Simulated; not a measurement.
A first try at a rigid scan of one bond length of C2H4AlF, SMILES [F][Al]1[CH2][CH2]1, using the Python package of the program (0.2.0).

The script reads `c2h4alf.xyz`:
```text
8

F     0.25660   -1.11910    2.87280
Al    0.41890   -0.55030    1.15140
C     0.13330    0.86020   -0.24290
C    -0.20200   -0.50550   -0.71200
H     1.08610    1.22500   -0.74680
H    -0.67310    1.58180   -0.06280
H     0.40920   -0.94770   -1.48590
H    -1.33690   -0.60150   -0.82970
```

The script, `run_scan.py`:
```python
# -*- coding: utf-8 -*-
"""Potential curve of C2H4AlF along one bond."""

import dft
import matplotlib.pyplot as plt
import numpy as np


def main():
    mol = dft.Crystal.molecule_from_extxyz("c2h4alf.xyz")

    symbols = [site.symbol for site in mol.cartesian_sites]
    start = np.array([site.position_ang for site in mol.cartesian_sites])
    axis = (start[7] - start[3]) / np.linalg.norm(start[7] - start[3])
    moving = [7]
    lengths, energies = [1.008, 1.053, 1.099, 1.145, 1.191, 1.237, 1.282, 1.351], []
    for length in lengths:
        xyz = start.copy()
        xyz[moving] += (length - np.linalg.norm(start[7] - start[3])) * axis
        point = dft.Crystal.molecule()
        for symbol, place in zip(symbols, xyz):
            point = point.atom(symbol, place.tolist())
        calculation = point.calculation().basis(gaussian="cc-pVDZ").functional("pbe")
        report = calculation.run().report
        energies.append(report["total_energy"])
        print(f"r = {length:6.3f} A  E = {energies[-1]:.5f} eV  <S^2> = {abs(report['mean_field']['state']['spin_squared']):.3f}")

    # quartic fit about the minimum
    fit = np.polynomial.Polynomial.fit(lengths, np.array(energies) - min(energies), 4).convert()
    roots = [r.real for r in fit.deriv().roots() if abs(r.imag) < 1e-9 and fit.deriv(2)(r.real) > 0]
    r_e = min(roots, key=lambda r: abs(r - lengths[int(np.argmin(energies))]))
    print(f"minimum of the fit at {r_e:.4f} A, force constant {fit.deriv(2)(r_e):.2f} eV/A^2")
    plt.figure(figsize=(4.5, 3))
    plt.plot(lengths, np.array(energies) - min(energies), "o-")
    plt.xlabel("bond length (A)")
    plt.ylabel("E - E(min) (eV)")
    plt.tight_layout()
    plt.savefig("scan.png", dpi=100)


if __name__ == "__main__":
    main()
```

```console
$ python run_scan.py
Traceback (most recent call last):
  File "run_scan.py", line 42, in <module>
    main()
    ~~~~^^
  File "run_scan.py", line 25, in main
    energies.append(report["total_energy"])
                    ~~~~~~^^^^^^^^^^^^^^^^
KeyError: 'total_energy'
$ echo $?
1
```

Find the fault and give the corrected script.

The fault: the report has no such key (the free energy stands under free_energy_ev). The correction:

```diff
--- before
+++ after
@@ -24,3 +24,3 @@
         report = calculation.run().report
-        energies.append(report["total_energy"])
+        energies.append(report["free_energy_ev"])
         print(f"r = {length:6.3f} A  E = {energies[-1]:.5f} eV  <S^2> = {abs(report['mean_field']['state']['spin_squared']):.3f}")
```

After the fix:

Running `python run_scan.py` prints:
```text
r =  1.008 A  E = -11442.81684 eV  <S^2> = 0.000
r =  1.053 A  E = -11442.95650 eV  <S^2> = 0.000
r =  1.099 A  E = -11443.00834 eV  <S^2> = 0.000
r =  1.145 A  E = -11442.98968 eV  <S^2> = 0.000
r =  1.191 A  E = -11442.91758 eV  <S^2> = 0.000
r =  1.237 A  E = -11442.80551 eV  <S^2> = 0.000
r =  1.282 A  E = -11442.66742 eV  <S^2> = 0.000
r =  1.351 A  E = -11442.41860 eV  <S^2> = 0.000
minimum of the fit at 1.1081 A, force constant 31.67 eV/A^2
```

Reading the output:
- Total energies depend on the basis set; only differences at equal settings carry meaning.
- The rest of the molecule is held rigid at a force-field or estimated start geometry, and the basis set is modest; single-reference methods fail as a bond breaks.
- The orbitals are restricted, so S² is zero by construction.
- Timing: 18 s on 1 thread of Arm Neoverse V1, on a shared host, peak memory 0.22 GiB.
